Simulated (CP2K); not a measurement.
# PM3 run of GaHCl2O (SMILES [OH][Ga]([Cl])[Cl])

What is the energy change on altering one bond length of GaHCl2O at PM3? 

The calculation is run with CP2K 2026.2.

4 further runs of the same task are left out: 3 that didn't finish, 1 set aside as unsound or not needed.

### 1 The molecule

The species is GaHCl2O (5 atoms), meant as a singlet with charge 0. As SMILES, `[OH][Ga]([Cl])[Cl]`. The shape is that of a PBE0-D4/def2-TZVP optimisation.

Bond lengths: O1–Ga2 1.764 Å, Ga2–Cl3 2.110 Å, Ga2–Cl4 2.123 Å, O1–H5 0.960 Å. Angles: O1–Ga2–Cl3 118.8°, O1–Ga2–Cl4 120.6°, Cl3–Ga2–Cl4 120.6°, Ga2–O1–H5 112.9°.

### 2 A single-point energy at PM3

molecule.pdb reads:

```
HETATM    1 O    MOL A   1       0.254   1.355   0.246  1.00  0.00           O
HETATM    2 Ga   MOL A   1       0.118  -0.394   0.057  1.00  0.00          GA
HETATM    3 Cl   MOL A   1       1.500  -1.635   1.058  1.00  0.00          CL
HETATM    4 Cl   MOL A   1      -1.408  -1.236  -1.156  1.00  0.00          CL
HETATM    5 H    MOL A   1      -0.415   1.837  -0.246  1.00  0.00           H
END
```

calc.inp reads:

```
&FORCE_EVAL
  METHOD QUICKSTEP
  &DFT
    &QS
      METHOD PM3
      EPS_DEFAULT 1.0E-10
      &SE
        &COULOMB
          CUTOFF [angstrom] 50
          RC_RANGE [angstrom] 0
        &END
        &EXCHANGE
          CUTOFF [angstrom] 50
          RC_RANGE [angstrom] 0
        &END
      &END
    &END
    &POISSON
      PERIODIC NONE
      POISSON_SOLVER ANALYTIC
    &END
    &SCF
      SCF_GUESS ATOMIC
      EPS_SCF 1.0E-07
      MAX_SCF 30
      &OT
        MINIMIZER DIIS
        PRECONDITIONER FULL_SINGLE_INVERSE
      &END
      &OUTER_SCF
        EPS_SCF 1.0E-07
        MAX_SCF 5
      &END
    &END
    &PRINT
      &MOMENTS
        PERIODIC F
        REFERENCE COM
        MAX_MOMENT 1
      &END
      &MO_CUBES
        NLUMO 1
        NHOMO -1
        WRITE_CUBE F
      &END
      &HIRSHFELD OFF
      &END
    &END
  &END
  &SUBSYS
    &CELL
      ABC 14.9 15.5 14.2
      PERIODIC NONE
    &END
    &TOPOLOGY
      COORD_FILE_NAME molecule.pdb
      COORD_FILE_FORMAT PDB
      CONN_FILE_FORMAT OFF
      &CENTER_COORDINATES
      &END
    &END
  &END
&END

&GLOBAL
  PROJECT_NAME calc
  RUN_TYPE ENERGY
  PRINT_LEVEL MEDIUM
&END
```

Command:

```sh
$ OMP_NUM_THREADS=1 cp2k.psmp -i calc.inp > calc.out 2>&1
```

The log of the run:

```text
CP2K| version string:                                       CP2K version 2026.2
 CP2K| Input file name                                                  calc.inp

 GLOBAL| Basis set file name                                           BASIS_SET
 GLOBAL| Potential file name                                           POTENTIAL
 GLOBAL| Coordinate file name                                       molecule.pdb
 GLOBAL| Method name                                                        CP2K
 GLOBAL| Project name                                                       calc
 GLOBAL| Run type                                                         ENERGY
 GLOBAL| FFT library                                                       FFTW3
 GLOBAL| Diagonalization library                                       ScaLAPACK
 GLOBAL| Global print level                                               MEDIUM
 GLOBAL| Total number of message passing processes                             1
 GLOBAL| Number of threads for this process                                    1
 GLOBAL| CPU model name                     Intel(R) Xeon(R) Processor @ 2.70GHz

 CELL| Volume [angstrom^3]:                                          3279.490000
 CELL| Vector a [angstrom]:      14.900     0.000     0.000   |a| =    14.900000
 CELL| Vector b [angstrom]:       0.000    15.500     0.000   |b| =    15.500000
 CELL| Vector c [angstrom]:       0.000     0.000    14.200   |c| =    14.200000
 CELL| Angle (b,c), alpha [degree]:                                    90.000000
 CELL| Angle (a,c), beta  [degree]:                                    90.000000
 CELL| Angle (a,b), gamma [degree]:                                    90.000000
 CELL| Numerically orthorhombic:                                             YES
 CELL| Periodicity                                                          NONE

                                   2008 - 2015

 SEMIEMPIRICAL|                             Coulomb Integral cutoff/taper values
 SEMIEMPIRICAL| Cutoff [a.u.]                                             94.486
 SEMIEMPIRICAL| Taper  [a.u.]                                             94.486
 SEMIEMPIRICAL| Range  [a.u.]                                              0.000

 SEMIEMPIRICAL|                            Exchange Integral cutoff/taper values
 SEMIEMPIRICAL| Cutoff [a.u.]                                             94.486
 SEMIEMPIRICAL| Taper  [a.u.]                                             94.486
 SEMIEMPIRICAL| Range  [a.u.]                                              0.000

 ATOMIC KIND INFORMATION

  1. Atomic kind: O                                     Number of atoms:       1

     Orbital Basis Set                                             Oxygen_STO-6G

       Number of orbital shell sets:                                           2
       Number of orbital shells:                                               2
       Number of primitive Cartesian functions:                               12
       Number of Cartesian basis functions:                                    4
       Number of spherical basis functions:                                    4
       Norm type:                                                              2

     AE Potential information for                                         Oxygen
       Gaussian exponent of the core charge distribution:               3.753049
       Electronic configuration (s p d ...):                       2   4   0   0

  2. Atomic kind: GA                                    Number of atoms:       1

     Orbital Basis Set                                            Gallium_STO-6G

       Number of orbital shell sets:                                           2
       Number of orbital shells:                                               2
       Number of primitive Cartesian functions:                               12
       Number of Cartesian basis functions:                                    4
       Number of spherical basis functions:                                    4
       Norm type:                                                              2

     AE Potential information for                                        Gallium
       Gaussian exponent of the core charge distribution:               1.259763
       Electronic configuration (s p d ...):                       2   1   0   0

  3. Atomic kind: CL                                    Number of atoms:       2

     Orbital Basis Set                                           Chlorine_STO-6G

       Number of orbital shell sets:                                           2
       Number of orbital shells:                                               2
       Number of primitive Cartesian functions:                               12
       Number of Cartesian basis functions:                                    4
       Number of spherical basis functions:                                    4
       Norm type:                                                              2

     AE Potential information for                                       Chlorine
       Gaussian exponent of the core charge distribution:               2.040608
       Electronic configuration (s p d ...):                       2   5   0   0

  4. Atomic kind: H                                     Number of atoms:       1

     Orbital Basis Set                                           Hydrogen_STO-6G

[... 91 lines left out ...]
  Step     Update method      Time    Convergence         Total energy    Change
[... 14 lines left out ...]
  Total energy [eV]:                                        -1004.22213399049679
[... 1 line left out ...]
  Atomic reference energy [eV]:                              1000.32579011699397
  Heat of formation [kcal/mol]:                               -89.85183138338223

  outer SCF iter =    1 RMS gradient =   0.33E-02 energy =        -36.9044859785

  ----------------------------------- OT ---------------------------------------
  Minimizer      : DIIS                : direct inversion
                                         in the iterative subspace
                                         using   7 DIIS vectors
                                         safer DIIS on
  Preconditioner : FULL_SINGLE_INVERSE : inversion of
                                         H + eS - 2*(Sc)(c^T*H*c+const)(Sc)^T
  Precond_solver : DEFAULT
  stepsize       :    0.08000000                  energy_gap     :    0.08000000
  eps_taylor     :   0.10000E-15                  max_taylor     :             4
  ----------------------------------- OT ---------------------------------------

  Step     Update method      Time    Convergence         Total energy    Change
  ------------------------------------------------------------------------------
     1 OT DIIS     0.80E-01    0.0     0.00534052       -36.9058172363 -1.33E-03
     2 OT DIIS     0.80E-01    0.0     0.00436558       -36.9062327767 -4.16E-04
     3 OT DIIS     0.80E-01    0.0     0.00309301       -36.9068070594 -5.74E-04
[... 26 lines of this table left out ...]
    30 OT DIIS     0.80E-01    0.0     0.00000031       -36.9076305544 -6.28E-12

  Leaving inner SCF loop after reaching    30 steps.

  Core-core repulsion energy [eV]:                           1037.46531688238088
  Core Hamiltonian energy [eV]:                             -1572.44846485897142
  Two-electron integral energy [eV]:                         -938.64910855201242
  Electronic energy [eV]:                                   -2041.77301913497786

  Total energy [eV]:                                        -1004.30770225259675

  Atomic reference energy [eV]:                              1000.32579011699397
  Heat of formation [kcal/mol]:                               -91.82508254076990

  outer SCF iter =    2 RMS gradient =   0.31E-06 energy =        -36.9076305544

  ----------------------------------- OT ---------------------------------------
  Minimizer      : DIIS                : direct inversion
                                         in the iterative subspace
                                         using   7 DIIS vectors
                                         safer DIIS on
  Preconditioner : FULL_SINGLE_INVERSE : inversion of
                                         H + eS - 2*(Sc)(c^T*H*c+const)(Sc)^T
  Precond_solver : DEFAULT
  stepsize       :    0.08000000                  energy_gap     :    0.08000000
  eps_taylor     :   0.10000E-15                  max_taylor     :             4
  ----------------------------------- OT ---------------------------------------

  Step     Update method      Time    Convergence         Total energy    Change
  ------------------------------------------------------------------------------
     1 OT DIIS     0.80E-01    0.0     0.00000024       -36.9076305544 -4.40E-12
     2 OT DIIS     0.80E-01    0.0     0.00000022       -36.9076305544 -8.88E-13
     3 OT DIIS     0.80E-01    0.0     0.00000016       -36.9076305544 -2.44E-12
     4 OT DIIS     0.80E-01    0.0     0.00000009       -36.9076305544 -2.17E-12

  *** SCF run converged in     4 steps ***

  Core-core repulsion energy [eV]:                           1037.46531688238088
  Core Hamiltonian energy [eV]:                             -1572.44847372073104
  Two-electron integral energy [eV]:                         -938.64909082903148
  Electronic energy [eV]:                                   -2041.77301913524684

  Total energy [eV]:                                        -1004.30770225286585

  Atomic reference energy [eV]:                              1000.32579011699397
  Heat of formation [kcal/mol]:                               -91.82508254697643

  outer SCF iter =    3 RMS gradient =   0.92E-07 energy =        -36.9076305544
  outer SCF loop converged in   3 iterations or   64 steps

 POPULATION ANALYSIS

  # Atom   Element   Kind        Atomic population                    Net charge
       1      O         1                 6.581860                     -0.581860
       2      GA        2                 1.893464                      1.106536
       3      CL        3                 7.335196                     -0.335196
       4      CL        3                 7.403989                     -0.403989
       5      H         4                 0.785491                      0.214509
 # Total charge                          24.000000                     -0.000000

 SE_DIPOLE| Dipole type                                             non-periodic
 SE_DIPOLE| Moment [a.u.]           0.22117820      -0.64502519       0.13906455
 SE_DIPOLE| Moment [Debye]          0.56217885      -1.63949036       0.35346679
 SE_DIPOLE| Derivative [a.u.]       0.00000000       0.00000000       0.00000000

 *** WARNING in qs_scf_post_se.F:140 :: Printing of MO cube files not ***
 *** implemented for Semi-Empirical method.                           ***

 ENERGY| Total FORCE_EVAL ( QS ) energy [hartree]            -36.907630554441226

 MEMORY| Estimated peak process memory [MiB]                                 187

 -------------------------------------------------------------------------------
 ----                             MULTIGRID INFO                            ----
 -------------------------------------------------------------------------------
 total grid count     :          1806              cutoff [a.u.]            1.00

 -------------------------------------------------------------------------------
 -                                                                             -
 -                                T I M I N G                                  -
 -                                                                             -
 -------------------------------------------------------------------------------
 SUBROUTINE                       CALLS  ASD         SELF TIME        TOTAL TIME
                                MAXIMUM       AVERAGE  MAXIMUM  AVERAGE  MAXIMUM
 CP2K                                 1  1.0    0.004    0.004    0.512    0.512
 qs_energies                          1  2.0    0.000    0.000    0.500    0.500
 scf_env_do_scf                       1  3.0    0.000    0.000    0.497    0.497
 scf_env_do_scf_inner_loop           64  4.0    0.005    0.005    0.482    0.482
 qs_scf_new_mos                      64  5.0    0.001    0.001    0.431    0.431
 qs_scf_loop_do_ot                   64  6.0    0.000    0.000    0.430    0.430
 ot_scf_mini                         64  7.0    0.001    0.001    0.410    0.410
 dbcsr_multiply_generic            1356 10.2    0.023    0.023    0.370    0.370
 ot_mini                             64  8.0    0.000    0.000    0.279    0.279
 qs_ot_get_derivative                64  9.0    0.000    0.000    0.241    0.241
 make_m2s                          2712 11.2    0.013    0.013    0.189    0.189
 make_images                       2712 12.2    0.025    0.025    0.118    0.118
 qs_ot_get_derivative_taylor         35 10.0    0.001    0.001    0.101    0.101
 qs_ot_get_p                         67  7.9    0.000    0.000    0.096    0.096
 qs_ot_get_derivative_diag           29 10.0    0.000    0.000    0.082    0.082
 -------------------------------------------------------------------------------

 -------------------------------------------------------------------------------
```

It took 1.6 s on 1 thread of Intel Xeon at 2.70GHz, shared host; peak memory 0.29 GiB.

(Continued in part 2 of 2.)
